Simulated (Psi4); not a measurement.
# CrO2F2 (SMILES [O]=[Cr](=[O])([F])[F]): a chain of runs

We compute a series of 10 runs (PBE-D4/def2-SVP, PBE0-D4/def2-TZVP, PBE-D4/def2-TZVPP, r2SCAN-D4/def2-TZVPP, B3LYP-D4/def2-TZVPP, PBE0-D4/def2-TZVPP, wB97M-V/def2-TZVPP, CCSD(T)/def2-TZVPP, and more) of CrO2F2. 

Program for the calculation: Psi4 1.11.

## Step 1: The molecule

CrO2F2: 5 atoms, total charge 0, spin state singlet. As SMILES, `[O]=[Cr](=[O])([F])[F]`. Geometry: a GFN2-xTB, rattled relaxation, a rough one for these elements and not checked as a minimum. The run starts from this shape.

Bond lengths: O1–Cr2 1.467 Å, Cr2–O3 1.457 Å, Cr2–F4 1.774 Å, Cr2–F5 1.691 Å. Angles: O1–Cr2–O3 114.6°, O1–Cr2–F4 108.3°, O1–Cr2–F5 109.6°, O3–Cr2–F4 108.2°, O3–Cr2–F5 110.2°, F4–Cr2–F5 105.6°.

## Step 2: A structure relaxation at PBE-D4/def2-SVP (density fitting) (run 1)

crf2o2.in reads:

```
memory 4400 mb

molecule {
  0 1
  O     -0.545960    -0.383701     1.389901
  Cr     0.058182    -0.071663     0.089976
  O      1.287416    -0.799084    -0.197387
  F     -1.121926    -0.452741    -1.178923
  F      0.325739     1.593594    -0.025136
  symmetry c1
}

set {
  basis def2-SVP
  scf_type df
  geom_maxiter 60
  max_force_g_convergence 0.0005
}

e, wfn = optimize("pbe-d4", return_wfn=True)
```

The run is started by

```console
$ psi4 crf2o2.in crf2o2.out -n 2
```

crf2o2.out:

```text
[...]
  Running in c1 symmetry.
[...]
  Nuclear repulsion =  358.804765346875854
[...]
  Multiplicity = 1
[...]
  Nalpha       = 29
  Nbeta        = 29
[...]
    Number of basis functions: 87
[...]
   @DF-RKS iter   1: -1392.50154550803336    7.23149e-01   2.28891e-02 DIIS/ADIIS
[...]
   @DF-RKS iter  10: -1393.78256460729335   -4.54747e-13   3.99562e-09 DIIS
[...]
  @DF-RKS Final Energy: -1393.78256460729335
   => Energetics <=
    Nuclear Repulsion Energy =            350.7676241101611367
    One-Electron Energy =               -2617.0079447867951785
    Two-Electron Energy =                 958.3574772886559003
    DFT Exchange-Correlation Energy =     -85.8957142938871954
    Empirical Dispersion Energy =          -0.0040069254280869
    VV10 Nonlocal Energy =                  0.0000000000000000
    Total Energy =                      -1393.7825646072933523
[...]
 Multipole Moments:
 ------------------------------------------------------------------------------------
     Multipole            Electronic (a.u.)      Nuclear  (a.u.)        Total (a.u.)
 ------------------------------------------------------------------------------------
 L = 1.  Multiply by 2.5417464519 to convert [e a0] to [Debye]
 Dipole X            :         -0.6562806            0.6133258           -0.0429548
 Dipole Y            :          1.0133744           -0.9482744            0.0651001
 Dipole Z            :         -1.0260684            0.9591916           -0.0668768
 Magnitude           :                                                    0.1027406
[...]
  -Total Gradient:
     Atom            X                  Y                   Z
    ------   -----------------  -----------------  -----------------
       1       -0.000064657839     0.000368728456     0.000178982168
       2        0.000339701034    -0.000569193301     0.000626860665
       3        0.000353480815     0.000216794554    -0.000070302369
       4       -0.000224071697     0.000244505128    -0.000300418453
       5       -0.000308874641    -0.000196944961    -0.000286615838
[...]
    Final optimized geometry and variables:
    Molecular point group: c1
    Full point group: C1
    Geometry (in Angstrom), charge = 0, multiplicity = 1:
    O           -0.540924749962    -0.411626420398     1.443843449496
    CR           0.026945977485    -0.042698100691     0.042293043538
    O            1.347104980657    -0.836307910192    -0.182825998025
    F           -1.104016664507    -0.459926689894    -1.160901978944
    F            0.351618078850     1.627307118851    -0.016385836768
    Psi4 run time: 0:00:12.23
[...]
```

On the terminal:

```text
Optimizer: Optimization complete!
```

Run time: 14 s. Hardware: 2 threads of Intel Xeon 6975P-C (Granite Rapids), shared host; peak memory 0.53 GiB.

Steps, from the record of the run:

```csv
step,energy from the first frame kept (eV),largest force (eV/Å)
0,0.0000,10.0878
1,-0.7168,2.3325
2,-0.7553,0.4702
3,-0.7625,0.1608
4,-0.7639,0.0469
```

After the run. Bond lengths: O1–Cr2 1.557 Å, Cr2–O3 1.557 Å, Cr2–F4 1.703 Å, Cr2–F5 1.702 Å. Angles: O1–Cr2–O3 108.6°, O1–Cr2–F4 109.6°, O1–Cr2–F5 109.5°, O3–Cr2–F4 109.6°, O3–Cr2–F5 109.5°, F4–Cr2–F5 110.0°.

## Step 3: A geometry optimisation at PBE0-D4/def2-TZVP (density fitting) (run 2)

job.in reads:

```
memory 4400 mb

molecule molecule1 {
  O     -0.542932    -0.419552     1.450998
  Cr     0.024939    -0.050624     0.049448
  O      1.345098    -0.844234    -0.175671
  F     -1.106024    -0.467853    -1.153747
  F      0.349611     1.619381    -0.009231
  symmetry c1
}

set basis def2-TZVP
set reference rks
set scf_type df
set geom_maxiter 50
set max_force_g_convergence 0.0002

e_tot, wfn = optimize('pbe0-d4', return_wfn=True)
```

The run is started by

```console
$ psi4 job.in job.out -n 2
```

job.out:

```text
[...]
  Running in c1 symmetry.
[...]
  Nuclear repulsion =  350.767633145033756
[...]
  Multiplicity = 1
[...]
  Nalpha       = 29
  Nbeta        = 29
[...]
    Number of basis functions: 169
[...]
   @DF-RKS iter   1: -1394.08608963884672   -8.04558e-01   4.50549e-03 DIIS/ADIIS
[...]
   @DF-RKS iter  10: -1394.26587517572784   -3.63798e-12   3.31357e-09 DIIS
[...]
  @DF-RKS Final Energy: -1394.26587517572784
   => Energetics <=
    Nuclear Repulsion Energy =            353.7404925855224178
    One-Electron Energy =               -2623.2877051255100014
    Two-Electron Energy =                 940.3506286491431183
    DFT Exchange-Correlation Energy =     -65.0659519014658372
    Empirical Dispersion Energy =          -0.0033393834175606
    VV10 Nonlocal Energy =                  0.0000000000000000
    Total Energy =                      -1394.2658751757278424
[...]
 Multipole Moments:
 ------------------------------------------------------------------------------------
     Multipole            Electronic (a.u.)      Nuclear  (a.u.)        Total (a.u.)
 ------------------------------------------------------------------------------------
 L = 1.  Multiply by 2.5417464519 to convert [e a0] to [Debye]
 Dipole X            :         -0.5905224            0.6058487            0.0153264
 Dipole Y            :          0.9152822           -0.9400776           -0.0247954
 Dipole Z            :         -0.9242280            0.9483928            0.0241648
 Magnitude           :                                                    0.0378636
[...]
  -Total Gradient:
     Atom            X                  Y                   Z
    ------   -----------------  -----------------  -----------------
       1        0.000007632225     0.000002815622     0.000126506123
       2       -0.000155276259     0.000064566099    -0.000210917463
       3        0.000122916272    -0.000029348219     0.000040069947
       4        0.000088538392    -0.000046422074     0.000121880394
       5        0.000035903613    -0.000129454226     0.000081947755
[...]
    Final optimized geometry and variables:
    Molecular point group: c1
    Full point group: C1
    Geometry (in Angstrom), charge = 0, multiplicity = 1:
    O           -0.529556996339    -0.410875158706     1.425416362644
    CR           0.028152872639    -0.043972637131     0.044102114137
    O            1.328107699770    -0.828625715272    -0.175323335140
    F           -1.099452016932    -0.458586540453    -1.156126650312
    F            0.350177214437     1.622351278659    -0.016909693041
    Psi4 run time: 0:00:15.26
[...]
```

Standard output:

```text
Optimizer: Optimization complete!
```

Run time: 17 s. Hardware: 2 threads of Intel Xeon 6975P-C (Granite Rapids), shared host; peak memory 0.86 GiB.

The path in brief:

```csv
step,energy from the first frame kept (eV),largest force (eV/Å)
0,0.0000,1.3697
1,-0.0306,0.0878
2,-0.0311,0.0139
```

After the run. Bond lengths: O1–Cr2 1.534 Å, Cr2–O3 1.534 Å, Cr2–F4 1.698 Å, Cr2–F5 1.698 Å. Angles: O1–Cr2–O3 108.3°, O1–Cr2–F4 109.7°, O1–Cr2–F5 109.6°, O3–Cr2–F4 109.7°, O3–Cr2–F5 109.6°, F4–Cr2–F5 109.9°.

Runs 3 to 7 aren't shown in full; the table further down has their settings and results.

## Step 4: The energy at wB97M-V/def2-TZVPP (density fitting) (run 8)

job.inp reads:

```
memory 4400 mb

molecule m {
  0 1
  O     -0.531564    -0.418801     1.432571
  Cr     0.026146    -0.051899     0.051257
  O      1.326101    -0.836552    -0.168168
  F     -1.101459    -0.466513    -1.148972
  F      0.348170     1.614425    -0.009755
  units angstrom
  symmetry c1
}

set basis def2-TZVPP
set scf_type df
set dft_radial_points 99
set dft_spherical_points 590
set dft_vv10_postscf true

E, wfn = energy("wb97m-v", return_wfn=True)
print_variables()
```

The run is started by

```console
$ psi4 -i job.inp -o job.out -n 2
```

job.out:

```text
[...]
  Running in c1 symmetry.
[...]
  Nuclear repulsion =  353.740491844642918
[...]
  Multiplicity = 1
[...]
  Nalpha       = 29
  Nbeta        = 29
[...]
    Number of basis functions: 188
[...]
   @DF-RKS iter   1: -1394.75772705803342   -1.51089e+00   3.57556e-03 ADIIS/DIIS
[...]
   @DF-RKS iter  10: -1394.90125596858479   -6.94695e-08   6.47106e-07 DIIS
[...]
    Orbital Energies [Eh]
    ---------------------
    Doubly Occupied:
       1A   -216.448317     2A    -25.224661     3A    -24.944210
       4A    -24.944180     5A    -21.432837     6A    -21.431243
       7A    -21.428829     8A    -19.446784     9A    -19.446737
      10A     -3.265057    11A     -2.195734    12A     -2.194282
      13A     -2.185382    14A     -1.339286    15A     -1.333772
      16A     -1.135268    17A     -1.123135    18A     -0.649772
      19A     -0.644732    20A     -0.633027    21A     -0.632999
      22A     -0.632461    23A     -0.588262    24A     -0.573610
      25A     -0.564179    26A     -0.535459    27A     -0.524949
      28A     -0.519529    29A     -0.479627
[...]
  @DF-RKS Final Energy: -1394.66414801070709
   => Energetics <=
    Nuclear Repulsion Energy =            353.7404918446429178
    One-Electron Energy =               -2622.7721310946535596
    Two-Electron Energy =                 940.2404388836283715
    DFT Exchange-Correlation Energy =     -66.1099742246886990
    Empirical Dispersion Energy =           0.0000000000000000
    VV10 Nonlocal Energy =                  0.2370265803640292
    Total Energy =                      -1394.6641480107070947
[...]
 Multipole Moments:
 ------------------------------------------------------------------------------------
     Multipole            Electronic (a.u.)      Nuclear  (a.u.)        Total (a.u.)
 ------------------------------------------------------------------------------------
 L = 1.  Multiply by 2.5417464519 to convert [e a0] to [Debye]
 Dipole X            :         -0.5816397            0.6058488            0.0242091
 Dipole Y            :          0.9016726           -0.9400771           -0.0384046
 Dipole Z            :         -0.9106511            0.9483930            0.0377419
 Magnitude           :                                                    0.0590376
[...]
```

Run time: 18 s. Hardware: 2 threads of Intel Xeon 6975P-C (Granite Rapids), shared host; peak memory 2.1 GiB.

Run 9 isn't shown in full; the table further down has it.

## Step 5: A single-point energy at MP2/def2-QZVPP (density fitting, density fitting for correlation) (run 10)

calc.in reads:

```
memory 4.4 GB

molecule {
  0 1
  O     -0.531564    -0.418801     1.432571
  Cr     0.026146    -0.051899     0.051257
  O      1.326101    -0.836552    -0.168168
  F     -1.101459    -0.466513    -1.148972
  F      0.348170     1.614425    -0.009755
  symmetry c1
}

set globals {
  scf_type df
  num_frozen_docc 9
}

e, wfn = energy('mp2/def2-QZVPP', return_wfn=True)
```

The run is started by

```console
$ psi4 calc.in calc.out -n 2
```

calc.out:

```text
[...]
  Running in c1 symmetry.
[...]
  Nuclear repulsion =  353.740491844642918
[...]
  Multiplicity = 1
[...]
  Nalpha       = 29
  Nbeta        = 29
[...]
    Number of basis functions: 321
[...]
   @DF-RHF iter   1: -1391.48201634728662   -1.75934e+00   3.54929e-03 DIIS/ADIIS
[...]
   @DF-RHF iter  20: -1391.87944935092492   -3.41061e-11   8.63607e-09 DIIS
[...]
    Orbital Energies [Eh]
    ---------------------
    Doubly Occupied:
       1A   -220.983520     2A    -26.887022     3A    -26.332048
       4A    -26.332006     5A    -22.809700     6A    -22.807092
       7A    -22.806056     8A    -20.696557     9A    -20.696550
      10A     -3.841192    11A     -2.593433    12A     -2.586027
      13A     -2.575493    14A     -1.603895    15A     -1.597544
      16A     -1.354355    17A     -1.342028    18A     -0.746416
      19A     -0.744852    20A     -0.740112    21A     -0.728615
      22A     -0.725516    23A     -0.683997    24A     -0.676093
      25A     -0.665804    26A     -0.603407    27A     -0.601071
      28A     -0.584998    29A     -0.559926
[...]
  @DF-RHF Final Energy: -1391.87944935092492
   => Energetics <=
    Nuclear Repulsion Energy =            353.7404918446429178
    One-Electron Energy =               -2619.4292397680355862
    Two-Electron Energy =                 873.8092985724679238
    Total Energy =                      -1391.8794493509249151
[...]
 Multipole Moments:
 ------------------------------------------------------------------------------------
     Multipole            Electronic (a.u.)      Nuclear  (a.u.)        Total (a.u.)
 ------------------------------------------------------------------------------------
 L = 1.  Multiply by 2.5417464519 to convert [e a0] to [Debye]
 Dipole X            :         -0.5644392            0.6058488            0.0414096
 Dipole Y            :          0.8745570           -0.9400771           -0.0655201
 Dipole Z            :         -0.8833527            0.9483930            0.0650403
 Magnitude           :                                                    0.1011824
[...]
```

It took 8.1 s on 2 threads of Intel Xeon 6975P-C (Granite Rapids), shared host; peak memory 1.1 GiB.

## Step 6: The series

```csv
run,level,geom maxiter,max force g convergence,energy (Eh),dipole moment (D),HOMO energy (eV),LUMO energy (eV),wall time
1,PBE-D4/def2-SVP (density fitting),60,0.0005,-1393.782565,0.26,-8.64,-5.78,14 s
2,PBE0-D4/def2-TZVP (density fitting),50,0.0002,-1394.265875,0.10,-10.60,-5.05,17 s
3,PBE0-D4/def2-TZVP (density fitting),–,–,-1394.265875,0.10,–,–,2 min
4,PBE-D4/def2-TZVPP (density fitting),–,–,-1394.371861,0.12,-8.78,-5.71,9.9 s
5,r2SCAN-D4/def2-TZVPP (density fitting),–,–,-1394.729503,0.08,-9.22,-5.85,17 s
6,B3LYP-D4/def2-TZVPP (density fitting),–,–,-1394.877156,0.04,-10.33,-5.30,9.9 s
7,PBE0-D4/def2-TZVPP (density fitting),–,–,-1394.272463,0.06,-10.58,-5.01,9.6 s
8,wB97M-V/def2-TZVPP (density fitting),–,–,-1394.664148,0.15,-13.05,-2.75,18 s
9,"CCSD(T)/def2-TZVPP (density fitting, density fitting for correlation)",–,–,-1393.636854,–,-15.28,-1.02,5.9 min
10,"MP2/def2-QZVPP (density fitting, density fitting for correlation)",–,–,-1393.922982,–,-15.24,-0.94,8.1 s
```

## Step 7: Outcome

| quantity | value |
| --- | --- |
| run 10, MP2/def2-QZVPP: total energy | -1393.92298 Eh |
| run 10, MP2/def2-QZVPP: HOMO energy (Hartree–Fock orbitals) | -15.24 eV |
| run 10, MP2/def2-QZVPP: LUMO energy (Hartree–Fock orbitals) | -0.94 eV |
| run 10, MP2/def2-QZVPP: HOMO–LUMO gap (Hartree–Fock orbitals) | 14.30 eV |
| run 10, MP2/def2-QZVPP: correlation energy (9 core orbitals frozen) | -2043.5 mEh |

Over runs 3, 4, 5, 6, 7, 8 the dipole moment (its size) runs from 0.04 D (B3LYP-D4/def2-TZVPP) to 0.15 D (wB97M-V/def2-TZVPP). Over runs 4, 5, 6, 7, 8 the HOMO–LUMO gap runs from 3.08 eV (PBE-D4/def2-TZVPP) to 10.30 eV (wB97M-V/def2-TZVPP). Totals of different functionals can't be ranked against each other. In run 9 the T1 diagnostic is large, so a single reference may not serve. All runs together took 9.6 min, the longest 5.9 min.
